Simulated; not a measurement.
# HF/def2-SVP (core potential) run of CH3CdCl (SMILES [CH3][Cd][Cl])

What is the energy change on altering one bond length of CH3CdCl at HF/def2-SVP (core potential)? 

The calculation is run with an electronic-structure code.

42 further runs of the same task are left out: 4 that didn't finish, 38 set aside as unsound or not needed. Runs told in other sessions of the task aren't counted.

### Step 1. The system as given

CH3CdCl: 6 atoms, total charge 0, spin state singlet. As SMILES, `[CH3][Cd][Cl]`. The shape is that of a PBE0-D4/def2-TZVP optimisation.

Bond lengths: C1–Cd2 2.094 Å, Cd2–Cl3 2.292 Å, C1–H4 1.090 Å, C1–H5 1.090 Å, C1–H6 1.090 Å. Angles: C1–Cd2–Cl3 180.0°, Cd2–C1–H4 109.6°, Cd2–C1–H5 109.6°, Cd2–C1–H6 109.6°, H4–C1–H5 109.3°, H4–C1–H6 109.3°, H5–C1–H6 109.3°.

### Step 2. The energy at HF/def2-SVP (core potential)

Contents of run.yaml:

```yaml
crystal:
  periodic: [false, false, false]
  atoms:
    - {symbol: C, position_ang: [-0.375000, 0.772500, -0.220900]}
    - {symbol: Cd, position_ang: [0.516500, -1.055600, 0.276900]}
    - {symbol: Cl, position_ang: [1.492700, -3.056900, 0.821800]}
    - {symbol: H, position_ang: [-1.188500, 0.602900, -0.926000]}
    - {symbol: H, position_ang: [-0.769800, 1.244100, 0.678700]}
    - {symbol: H, position_ang: [0.366100, 1.428900, -0.676600]}
basis:
  gaussian: {orbitals: def2-SVP}
output: {orbitals: {seedname: orbitals}}
accuracy: high
hamiltonian: {xc: hf}
total_charge: 0
```

Started as:

```console
$ dft run run.yaml --threads 1 --pin off --max-ram 2610MiB --events-out events.jsonl --progress --plain --runs-dir runs
```

Output:

```text
Warning: RAYON_NUM_THREADS=1 ignored (pool sized by the plan → 1); use --threads N
Functional definition: HF
  name "HF"
  exchange = exact_x
  correlation = 0
1696 factors; integrals over basis functions are off by at most 7.9e-9 eV
mean field evaluation 1: about -18115.6864 eV, gradient 2.4e1 eV
mean field evaluation 2: about -18115.9101 eV, gradient 2.5e1 eV
mean field evaluation 4: about -18117.6434 eV, gradient 2.2e0 eV
mean field evaluation 8: about -18117.6615 eV, gradient 1.1e-1 eV
mean field evaluation 16: about -18117.6615 eV, gradient 2.9e-8 eV
mean field -18117.66154091 eV, -665.8117810364 hartree, gradient 2.9e-8 eV, S^2 0.000000; 0 other end points of the search recorded, 0 dependent functions left out
reference -18117.66154091 eV, -665.8117810364 hartree; 23, 23 occupied and 55, 55 virtual orbitals, 1696 factors
Total energy: -18117.66154091 eV, -665.8117810364 hartree
```

Wall time 1.5 s (1 thread of Arm Neoverse V2, shared host); peak memory 0.19 GiB.

### Step 3. The distorted shape

Contents of input.yaml:

```yaml
crystal:
  periodic: [false, false, false]
  atoms:
    - {symbol: C, position_ang: [-1.155954, 2.373527, -0.656817]}
    - {symbol: Cd, position_ang: [-0.264454, 0.545427, -0.159017]}
    - {symbol: Cl, position_ang: [1.492700, -3.056900, 0.821800]}
    - {symbol: H, position_ang: [-1.969454, 2.203927, -1.361917]}
    - {symbol: H, position_ang: [-1.550754, 2.845127, 0.242783]}
    - {symbol: H, position_ang: [-0.414854, 3.029927, -1.112517]}
basis:
  gaussian:
    orbitals: def2-SVP
magnetization:
  spin_polarized: false
  initial_magnetization: 0
hamiltonian:
  xc: hf
accuracy: high
output:
  orbitals: {seedname: orbitals}
```

Started as:

```console
$ dft run input.yaml --threads 1 --pin off --max-ram 2610MiB --events-out events.jsonl --progress --plain --runs-dir runs
```

Output:

```text
Warning: RAYON_NUM_THREADS=1 ignored (pool sized by the plan → 1); use --threads N
[... 4 set-up lines as earlier in the session ...]
1633 factors; integrals over basis functions are off by at most 1.1e-8 eV
mean field evaluation 1: about -18111.4582 eV, gradient 2.6e1 eV
mean field evaluation 2: about -18111.5501 eV, gradient 2.6e1 eV
mean field evaluation 4: about -18113.9044 eV, gradient 2.4e0 eV
mean field evaluation 8: about -18113.9564 eV, gradient 4.5e-1 eV
mean field evaluation 16: about -18113.9581 eV, gradient 3.8e-7 eV
mean field -18113.95810820 eV, -665.6756823947 hartree, gradient 1.1e-8 eV, S^2 0.000000; 0 other end points of the search recorded, 0 dependent functions left out
reference -18113.95810820 eV, -665.6756823947 hartree; 23, 23 occupied and 55, 55 virtual orbitals, 1633 factors
Total energy: -18113.95810820 eV, -665.6756823947 hartree
```

Wall time 1.4 s (1 thread of Arm Neoverse V2, shared host); peak memory 0.18 GiB.

### Step 4. Results

Level: HF/def2-SVP (core potential).

| quantity | value |
| --- | --- |
| first shape: total energy | -665.81178 Eh |
| first shape: HOMO energy | -10.66 eV |
| first shape: LUMO energy | 2.01 eV |
| first shape: HOMO–LUMO gap | 12.67 eV |
| distorted shape: total energy | -665.67568 Eh |
| distorted shape: HOMO energy | -7.69 eV |
| distorted shape: LUMO energy | -1.46 eV |
| distorted shape: HOMO–LUMO gap | 6.23 eV |
| energy change with the Cd2–Cl3 bond stretched from 2.292 to 4.126 Å | 3.703 eV |

In words: One bond (distorted shape) is far stretched, which a spin-restricted single reference describes badly; a broken-symmetry solution may lie lower. With the Cd2–Cl3 bond stretched from 2.292 to 4.126 Å the energy rises by 3.70 eV (357 kJ/mol). The first shape isn't relaxed at this level, so the change isn't measured from a minimum. A restricted reference can't describe the breaking bond well at this length.
